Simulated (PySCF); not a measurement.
# C2H7In (SMILES C[CH2][InH2]): levels of theory compared

Wanted: a comparison of 6 runs (B3LYP/def2-SVP, BLYP/def2-SVP, CAM-B3LYP/def2-SVP, PBE/def2-SVP, revPBE/def2-SVP, wB97X/def2-SVP) of C2H7In. Input form: a Python script.

The calculation is run with PySCF 2.14.0.

5 further runs of the same task are left out: 5 set aside as unsound or not needed.

**1. The structure to begin with**

The species is C2H7In (10 atoms), meant as a singlet with charge 0. As SMILES, `C[CH2][InH2]`. The C2–H7 distance was set to 1.971 Å, away from the relaxed value. At this shape a bond of the SMILES string is far longer than usual.

Bond lengths: C1–C2 1.522 Å, C2–In3 2.165 Å, C1–H4 1.096 Å, C1–H5 1.093 Å, C1–H6 1.093 Å, C2–H8 1.095 Å, In3–H9 1.732 Å, In3–H10 1.734 Å. Some angles: C1–C2–In3 115.5°, C1–C2–H8 111.0°, In3–C2–H8 106.7°, C2–C1–H4 111.8°, C2–C1–H5 111.9°, C2–C1–H6 111.9°, C2–In3–H9 120.8°, C2–In3–H10 119.9°, H4–C1–H5 107.1°, H4–C1–H6 107.1°.

**2. The energy at B3LYP/def2-SVP (core potential) (run 1)**

Contents of input.py:

```python
from pyscf import gto, dft

system = gto.M(
    atom='''
C       -1.211369       1.103145      -0.454241
C       -0.548369       0.090145       0.468759
In       1.220731       0.790645       1.502159
H       -2.098969       0.687945      -0.944141
H       -0.534369       1.437645      -1.244741
H       -1.530769       1.998245       0.086259
H       -0.022600      -1.530900      -0.522300
H       -1.246669      -0.255555       1.238359
H        2.084831      -0.247655       2.586559
H        1.784531       2.410445       1.247459
''',
    basis='def2-svp',
    ecp={'In': 'def2-svp'},
    max_memory=1860,
    verbose=3,
    spin=0,
)

calc0 = dft.RKS(system, xc='b3lyp')
calc0.grids.level = 5
calc0.conv_tol = 1e-10
calc0.kernel()
if not calc0.converged:
    calc0 = calc0.newton().run(calc0.mo_coeff, calc0.mo_occ)

e_tot = calc0.e_tot
print(f'total energy: {e_tot:.8f} hartree')
```

Run with:

```sh
$ OMP_NUM_THREADS=1 python input.py
```

What it wrote:

```text
converged SCF energy = -270.408870889358
total energy: -270.40887089 hartree
```

It took 16 s on 1 thread of Intel Xeon 6975P-C (Granite Rapids), shared host; peak memory 0.45 GiB.

**3. The energy at BLYP/def2-SVP (core potential) (run 2)**

Contents of job.py:

```python
from pyscf import gto, dft

mol = gto.Mole()
mol.atom = '''
C     -1.211369     1.103145    -0.454241
C     -0.548369     0.090145     0.468759
In     1.220731     0.790645     1.502159
H     -2.098969     0.687945    -0.944141
H     -0.534369     1.437645    -1.244741
H     -1.530769     1.998245     0.086259
H     -0.022600    -1.530900    -0.522300
H     -1.246669    -0.255555     1.238359
H      2.084831    -0.247655     2.586559
H      1.784531     2.410445     1.247459
'''
mol.verbose = 3
mol.basis = 'def2-svp'
mol.ecp = {'In': 'def2-svp'}
mol.max_memory = 1860
mol.build()

mf = dft.RKS(mol)
mf.xc = 'blyp'
mf.conv_tol = 1e-10
mf.grids.level = 5
mf.kernel()
if not mf.converged:
    mf = mf.newton().run(mf.mo_coeff, mf.mo_occ)

e_tot = mf.e_tot
print('Final energy', e_tot)
```

Run with:

```sh
$ OMP_NUM_THREADS=1 python job.py
```

What it wrote:

```text
converged SCF energy = -270.233474086924
Final energy -270.2334740869243
```

Run time: 18 s. Hardware: 1 thread of Intel Xeon 6975P-C (Granite Rapids), shared host; peak memory 0.45 GiB.

Runs 3 to 5 aren't shown in full; the table further down has their settings and results.

**4. A single-point energy at wB97X/def2-SVP (core potential) (run 6)**

Contents of calc.py:

```python
from pyscf import gto, dft

mol = gto.M(
    atom='''
C     -2.289156     2.084642    -0.858391
C     -1.036267     0.170349     0.885826
In     2.306847     1.494103     2.838669
H     -3.966477     1.300028    -1.784168
H     -1.009811     2.716755    -2.352220
H     -2.892734     3.776136     0.163006
H     -0.042708    -2.892982    -0.987004
H     -2.355863    -0.482929     2.340159
H      3.939760    -0.468000     4.887888
H      3.372275     4.555081     2.357356
''',
    max_memory=1860,
    verbose=3,
    basis='def2-svp',
    unit='bohr',
    ecp={'In': 'def2-svp'},
)

mf = dft.RKS(mol)
mf.xc = 'wb97x'
mf.grids.level = 5
mf.conv_tol = 1e-10
mf.kernel()
if not mf.converged:
    mf = mf.newton().run(mf.mo_coeff, mf.mo_occ)

etot = mf.e_tot
print(f'total energy: {etot:.8f} hartree')
```

Run with:

```sh
$ OMP_NUM_THREADS=1 python calc.py
```

What it wrote:

```text
converged SCF energy = -270.345115408135
total energy: -270.34511541 hartree
```

It took 23 s on 1 thread of Intel Xeon 6975P-C (Granite Rapids), shared host; peak memory 0.45 GiB.

**5. All runs side by side**

```tsv
run	level	energy (Eh)	dipole moment (D)	HOMO energy (eV)	LUMO energy (eV)	wall time
1	B3LYP/def2-SVP (core potential)	-270.408871	1.38	-6.84	-2.20	16 s
2	BLYP/def2-SVP (core potential)	-270.233474	1.39	-5.84	-2.68	18 s
3	CAM-B3LYP/def2-SVP (core potential)	-270.253905	1.34	-8.25	-1.02	25 s
4	PBE/def2-SVP (core potential)	-270.216330	1.31	-5.97	-2.75	17 s
5	revPBE/def2-SVP (core potential)	-270.366393	1.34	-5.94	-2.69	18 s
6	wB97X/def2-SVP (core potential)	-270.345115	1.34	-9.23	-0.06	23 s
```

**6. Outcome**

```
            quantity          value
 run 6: total energy  -270.34512 Eh
run 6: dipole moment         1.34 D
  run 6: HOMO energy       -9.23 eV
  run 6: LUMO energy       -0.06 eV
run 6: HOMO–LUMO gap        9.17 eV
```

The dipole moment (its size) runs from 1.31 D (PBE/def2-SVP) to 1.39 D (BLYP/def2-SVP). The HOMO–LUMO gap runs from 3.16 eV (BLYP/def2-SVP) to 9.17 eV (wB97X/def2-SVP). Totals of different functionals can't be ranked against each other. All runs together took 2 min, the longest 25 s.
